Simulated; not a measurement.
# CuAs: the cost of one run

Method: DFT PBE, scalar-relativistic, plane waves, PAW.

## 1. The system as given

Symmetry: Pmma, No. 51, orthorhombic system. Conventional cell: a = 4.539 Å, b = 3.004 Å, c = 4.634 Å, α = 90.00°, β = 90.00°, γ = 90.00°. Cu (site symmetry mm2) has 8 As at 2.76 to 2.78 Å and 4 Cu at 2.86 to 3.00 Å as nearest neighbours. As (site symmetry mm2) is surrounded by 8 Cu at 2.76 to 2.78 Å and 2 As at 2.86 Å.

Structure file:

```
Cu As
1.0
     4.53871    0.00000    0.00000
     0.00000    3.00356    0.00000
     0.00000    0.00000    4.63406
Cu As
2 2
Direct
  0.75000 0.00000 0.68700
  0.25000 0.00000 0.31300
  0.75000 0.50000 0.18800
  0.25000 0.50000 0.81200
```

(A quick probe on a coarse mesh, which set the mesh and smearing, is not shown.)

## 3. Full relaxation

input.yaml reads:

```yaml
crystal:
  lattice:
    - [4.5387078646, 0.0, 0.0]
    - [0.0, 3.0035566751, 0.0]
    - [0.0, 0.0, 4.6340588702]
  atoms:
    - { symbol: Cu, position: [0.75, 0.0, 0.687] }
    - { symbol: Cu, position: [0.25, 0.0, 0.313] }
    - { symbol: As, position: [0.75, 0.5, 0.188] }
    - { symbol: As, position: [0.25, 0.5, 0.812] }
basis:
  ecutwfc: 420
kpoints:
  mp_grid: { grid: [10, 16, 10] }
hamiltonian:
  xc: pbe
scf:
  occupations: { method: gaussian, width: 0.1 }
output:
  forces: true
  stress: true
  eigenvalues: true
relax:
  adjacent_minimum: "off"
  f_tol: 0.01
  max_steps: 80
  cell: { stress_tol: 0.05 }
```

On the command line:

```bash
$ dft run input.yaml --threads 1 --pin off --max-ram 2560MiB --backend cpu --events-out ev --progress --plain --runs-dir out
```

**Question.** How long does this run take on 1 thread of Intel Xeon Platinum 8259CL at 2.50GHz (Skylake/Cascade Lake), shared host, and how much memory does it need?

About 12 min, with a peak of 0.89 GiB.
